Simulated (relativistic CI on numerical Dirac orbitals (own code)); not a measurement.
# Ds XCIV (Ds⁹³⁺): levels and lines, part 2 of 2

The task is the spectrum of Ds⁹³⁺: levels, purity of their labels, lifetimes and lines; further runs change one setting each.

Calculated with an in-house relativistic CI code, version 4; Dirac-Coulomb-Breit CI, KLI orbitals optimised for each configuration.

**3. Without QED terms**

Settings of the run:

```ini
atom Ds  Z=110  charge=93  electrons=17
nucleus A=282  rms_radius_fm=6.0522
hamiltonian dirac-coulomb  breit=on  qed=off  c_scale=1
orbitals kli  potential=per-configuration
slater_scale 1
correlation none
mixing on
configurations
  [Ne] 3s2 3p5
  [Ne] 3s2 3p4 3d
  [Ne] 3s 3p6
  [Ne] 3s 3p5 3d
  [Ne] 3s 3p4 3d2
  [Ne] 3p6 3d
  [Ne] 3s2 3p4 4s
  [Ne] 3s2 3p3 3d 4p
  [Ne] 3s2 3p4 4p
  [Ne] 3s 3p4 3d 4s
  [Ne] 3s2 3p4 4d
  [Ne] 3p6 4s
  [Ne] 3s2 3p4 4f
  [Ne] 3s 3p5 4s
  [Ne] 3p6 4p
  [Ne] 3s 3p5 4p
  [Ne] 3p5 3d 4p
  [Ne] 3s 3p5 4d
  [Ne] 3s2 3p4 5s
  [Ne] 3s2 3p3 4s 4p
  [Ne] 3s 3p5 4f
  [Ne] 3s2 3p4 5p
  [Ne] 3s2 3p4 5d
  [Ne] 3s2 3p4 5f
  [Ne] 3s2 3p4 5g
  [Ne] 3s 3p4 4s2
  [Ne] 3s2 3p4 6s
  [Ne] 3s2 3p4 6p
  [Ne] 3s2 3p3 3d2
  [Ne] 3s2 3p2 3d3
  [Ne] 3s 3p3 3d3
  [Ne] 3s2 3p2 3d2 4s
  [Ne] 3s2 3p2 3d2 4p
  [Ne] 3s2 3p2 3d2 4d
  [Ne] 3p5 3d2
  [Ne] 3p4 3d3
  [Ne] 3p4 3d2 4s
  [Ne] 3p4 3d2 4p
  [Ne] 3p4 3d2 4d
  [Ne] 3s2 3p3 3d 4s
  [Ne] 3s 3p3 3d2 4s
  [Ne] 3s2 3p2 3d 4s2
  [Ne] 3s2 3p2 3d 4s 4p
  [Ne] 3s2 3p2 3d 4s 4d
  [Ne] 3p5 3d 4s
  [Ne] 3p4 3d 4s2
  [Ne] 3p4 3d 4s 4p
  [Ne] 3p4 3d 4s 4d
  [Ne] 3s2 3p3 4s2
  [Ne] 3s 3p3 3d 4s2
  [Ne] 3s2 3p2 4s2 4p
  [Ne] 3s2 3p2 4s2 4d
  [Ne] 3s2 3p3 4p2
  [Ne] 3s2 3p2 3d 4p2
  [Ne] 3s 3p3 3d 4p2
  [Ne] 3s2 3p2 4s 4p2
  [Ne] 3s2 3p2 4p3
  [Ne] 3s2 3p2 4p2 4d
end
```

From the record:

```text
{
  "status": "converged",
  "levels [i, E_cm, J2, conf, term, w_term, w_jj]": [
    [0, 0, 3, "3s2 3p5", "2P*", 0.9972, 0.9972],
    [1, 3251622, 3, "3s2 3p4 3d", "2D", 0.3445, 0.9983],
    [2, 3344236.3, 5, "3s2 3p4 3d", "4D", 0.3076, 0.9956],
    [3, 3351525.1, 7, "3s2 3p4 3d", "2F", 0.3813, 0.9987],
    [4, 3357351.3, 1, "3s2 3p4 3d", "4P", 0.534, 0.9975],
    [5, 3642367.9, 3, "3s2 3p4 3d", "2D", 0.6527, 0.9968],
    [6, 6705846, 3, "3s2 3p3 3d2", "4F*", 0.2714, 0.9984],
    [7, 6793897.9, 7, "3s2 3p3 3d2", "2G*", 0.2721, 0.9972],
    [8, 6794341, 5, "3s2 3p3 3d2", "2F*", 0.2477, 0.9963],
    [9, 6806158.4, 1, "3s2 3p3 3d2", "4D*", 0.4777, 0.998],
    [10, 7166379, 3, "3s2 3p3 3d2", "2P*", 0.2433, 0.9958],
    [11, 7208624.3, 7, "3s2 3p4 3d", "2F", 0.4946, 0.9988],
    [12, 7222572.3, 9, "3s2 3p4 3d", "4F", 0.6694, 0.9989],
    [13, 7370257.1, 1, "3s2 3p4 3d", "2P", 0.6452, 0.9972],
    [14, 7630567.1, 5, "3s2 3p4 3d", "2D", 0.5668, 0.9983],
    [15, 7723124.3, 3, "3s2 3p4 3d", "2P", 0.4551, 0.9965],
    "... 384 more rows left out ..."
  ],
  "n_levels_all": 10106,
  "total_energy [Ha]": -32536.953176,
  "configurations [conf, odd, states, E_av_cm, breit_Ha, qed_Ha, corr_Ha]": [
    ["3s2 3p5", 1, 6, 7.22014e+06, 60.24, 52.09, "-"],
    ["3s2 3p4 3d", 0, 150, 2.01517e+07, 59.54, 51.89, "-"],
    ["3s 3p6", 0, 2, 2.49373e+07, 60.31, 51.41, "-"],
    ["3s 3p5 3d", 1, 120, 3.77302e+07, 59.6, 51.21, "-"],
    ["3s 3p4 3d2", 0, 1350, 5.06407e+07, 58.92, 51, "-"],
    ["3p6 3d", 0, 10, 5.56313e+07, 59.71, 50.53, "-"],
    ["3s2 3p4 4s", 0, 30, 5.96042e+07, 59.47, 52.22, "-"],
    ["3s2 3p3 3d 4p", 0, 1200, 7.94738e+07, 58.8, 51.76, "-"],
    ["3s2 3p4 4p", 1, 90, 6.65402e+07, 59.5, 51.97, "-"],
    ["3s 3p4 3d 4s", 0, 600, 9.00475e+07, 58.83, 51.34, "-"],
    ["3s2 3p4 4d", 0, 150, 7.17983e+07, 59.24, 51.89, "-"],
    ["3p6 4s", 0, 2, 9.5235e+07, 59.64, 50.86, "-"],
    ["3s2 3p4 4f", 1, 210, 7.39428e+07, 59.08, 51.88, "-"],
    ["3s 3p5 4s", 1, 24, 7.7258e+07, 59.54, 51.54, "-"],
    "... 44 more rows left out ..."
  ],
  "ionisation_energy [eV]": 15048.6
}
```

It took 10 s on 1 thread of Arm Neoverse V2, shared host.

Shifts of the excitation energies against the main run, counted from its lowest level (eV):

```csv
level,main run,shift
3p4 3d [3p3/2^2 3d3/2] J=3/2,397.44,+5.71
3p4 3d [3p3/2^2 3d3/2] J=5/2,408.93,+5.70
3p4 3d [3p3/2^2 3d3/2] J=7/2,409.83,+5.70
3p4 3d [3p3/2^2 3d3/2] J=1/2,410.55,+5.71
3p4 3d [3p3/2^2 3d3/2] J=3/2 (ii),445.87,+5.72
3p3 3d2 [3p3/2 3d3/2^2] J=3/2°,819.94,+11.48
3p3 3d2 [3p3/2 3d3/2^2] J=7/2°,830.85,+11.48
3p3 3d2 [3p3/2 3d3/2^2] J=5/2°,830.91,+11.49
3p3 3d2 [3p3/2 3d3/2^2] J=1/2°,832.37,+11.49
3p3 3d2 [3p3/2 3d3/2^2] J=3/2° (ii),877.03,+11.48
3p4 3d [3p3/2^2 3d5/2] J=7/2,889.00,+4.75
3p4 3d [3p3/2^2 3d5/2] J=9/2,890.73,+4.75
```

**4. One common potential**

The settings differ from step 3 so:

```diff
@@ -2,4 +2,4 @@
 nucleus A=282  rms_radius_fm=6.0522
-hamiltonian dirac-coulomb  breit=on  qed=off  c_scale=1
-orbitals kli  potential=per-configuration
+hamiltonian dirac-coulomb  breit=on  qed=on  c_scale=1
+orbitals kli  potential=mean
 slater_scale 1
```

From the record:

```text
{
  "status": "converged",
  "levels [i, E_cm, J2, conf, term, w_term, w_jj]": [
    [0, 0, 3, "3s2 3p5", "2P*", 0.9971, 0.9971],
    [1, 3197404.7, 3, "3s2 3p4 3d", "2D", 0.3445, 0.9982],
    [2, 3290042.6, 5, "3s2 3p4 3d", "4D", 0.3075, 0.9956],
    [3, 3297310.3, 7, "3s2 3p4 3d", "2F", 0.3813, 0.9986],
    [4, 3303103.8, 1, "3s2 3p4 3d", "4P", 0.534, 0.9975],
    [5, 3587985.3, 3, "3s2 3p4 3d", "2D", 0.6526, 0.9967],
    [6, 6597999.2, 3, "3s2 3p3 3d2", "4F*", 0.2714, 0.9983],
    [7, 6685967.3, 7, "3s2 3p3 3d2", "2G*", 0.2721, 0.9971],
    [8, 6686402.1, 5, "3s2 3p3 3d2", "2F*", 0.2477, 0.9962],
    [9, 6698191.9, 1, "3s2 3p3 3d2", "4D*", 0.4777, 0.998],
    [10, 7058778, 3, "3s2 3p3 3d2", "2P*", 0.2433, 0.9957],
    [11, 7162105.1, 7, "3s2 3p4 3d", "2F", 0.4946, 0.9987],
    [12, 7176059.7, 9, "3s2 3p4 3d", "4F", 0.6693, 0.9989],
    [13, 7323591.8, 1, "3s2 3p4 3d", "2P", 0.6452, 0.9971],
    [14, 7583837.4, 5, "3s2 3p4 3d", "2D", 0.5669, 0.9982],
    [15, 7676375.3, 3, "3s2 3p4 3d", "2P", 0.455, 0.9965],
    "... 384 more rows left out ..."
  ],
  "n_levels_all": 10106,
  "total_energy [Ha]": -32484.858137,
  "configurations [conf, odd, states, E_av_cm, breit_Ha, qed_Ha, corr_Ha]": [
    ["3s2 3p5", 1, 6, 7.22095e+06, 60.25, 52.09, "-"],
    ["3s2 3p4 3d", 0, 150, 2.01002e+07, 59.52, 51.88, "-"],
    ["3s 3p6", 0, 2, 2.47907e+07, 60.32, 51.42, "-"],
    ["3s 3p5 3d", 1, 120, 3.75314e+07, 59.59, 51.2, "-"],
    ["3s 3p4 3d2", 0, 1350, 5.03904e+07, 58.89, 50.99, "-"],
    ["3p6 3d", 0, 10, 5.52855e+07, 59.7, 50.53, "-"],
    ["3s2 3p4 4s", 0, 30, 5.96145e+07, 59.41, 52.2, "-"],
    ["3s2 3p3 3d 4p", 0, 1200, 7.93789e+07, 58.72, 51.73, "-"],
    ["3s2 3p4 4p", 1, 90, 6.64964e+07, 59.44, 51.94, "-"],
    ["3s 3p4 3d 4s", 0, 600, 8.98599e+07, 58.75, 51.31, "-"],
    ["3s2 3p4 4d", 0, 150, 7.17359e+07, 59.17, 51.86, "-"],
    ["3p6 4s", 0, 2, 9.49514e+07, 59.59, 50.85, "-"],
    ["3s2 3p4 4f", 1, 210, 7.38737e+07, 58.99, 51.85, "-"],
    ["3s 3p5 4s", 1, 24, 7.71215e+07, 59.48, 51.52, "-"],
    "... 44 more rows left out ..."
  ]
}
```

It took 12 s on 1 thread of Arm Neoverse V2, shared host.

How the levels moved (eV, from the main run's lowest level):

```csv
level,main run,shift
3p4 3d [3p3/2^2 3d3/2] J=3/2,397.44,-1.02
3p4 3d [3p3/2^2 3d3/2] J=5/2,408.93,-1.02
3p4 3d [3p3/2^2 3d3/2] J=7/2,409.83,-1.02
3p4 3d [3p3/2^2 3d3/2] J=1/2,410.55,-1.02
3p4 3d [3p3/2^2 3d3/2] J=3/2 (ii),445.87,-1.02
3p3 3d2 [3p3/2 3d3/2^2] J=3/2°,819.94,-1.89
3p3 3d2 [3p3/2 3d3/2^2] J=7/2°,830.85,-1.90
3p3 3d2 [3p3/2 3d3/2^2] J=5/2°,830.91,-1.90
3p3 3d2 [3p3/2 3d3/2^2] J=1/2°,832.37,-1.90
3p3 3d2 [3p3/2 3d3/2^2] J=3/2° (ii),877.03,-1.86
3p4 3d [3p3/2^2 3d5/2] J=7/2,889.00,-1.01
3p4 3d [3p3/2^2 3d5/2] J=9/2,890.73,-1.01
```

**5. What each setting moved**

What follows sums up all 2 parts.

| run | time | mean size of shift, levels followed (cm⁻¹) | lowest level | ionisation energy (eV) |
| --- | --- | --- | --- | --- |
| main run | 13 s | 0 | 3p5 2P°3/2 | 15043 |
| without QED terms | 10 s | 64174 | 3p5 2P°3/2 | 15049 |
| one common potential | 12 s | 11124 | 3p5 2P°3/2 | - |

The tabulated theoretical ionisation energy (NIST) is 15000 eV.

**6. What came out**

```
                                                                          quantity                                                    value
                                                                      lowest level                                               3p5 2P°3/2
                                                                  first excitation                  3p4 3d [3p3/2^2 3d3/2] J=3/2, 397.44 eV
                                                  lowest level of the other parity                  3p4 3d [3p3/2^2 3d3/2] J=3/2, 397.44 eV
                                                               levels in the model                                                    10106
fastest E1 line (by rate) to the lowest level among the lowest 400 of 10106 levels  0.3978 nm, from 3p4 3d [3p1/2 3p3/2^3 3d3/2] J=5/2 (ii)
                                                                 ionisation energy                                                 15043 eV
                                   ionisation energy, tabulated theoretical (NIST)                                                 15000 eV
```

What this shows: The lowest level is 3p5 2P°3/2, 100 % pure in LS and 100 % in jj coupling; over the low levels the means are 47 and 100 %, so jj coupling describes them better. The ionisation energy agrees with the tabulated theoretical value within its uncertainty of 400 eV. Of the changes tried, the run «without QED terms» moves the low levels most, by 64174 cm⁻¹ on average. Lifetimes count radiative decay inside the model alone.
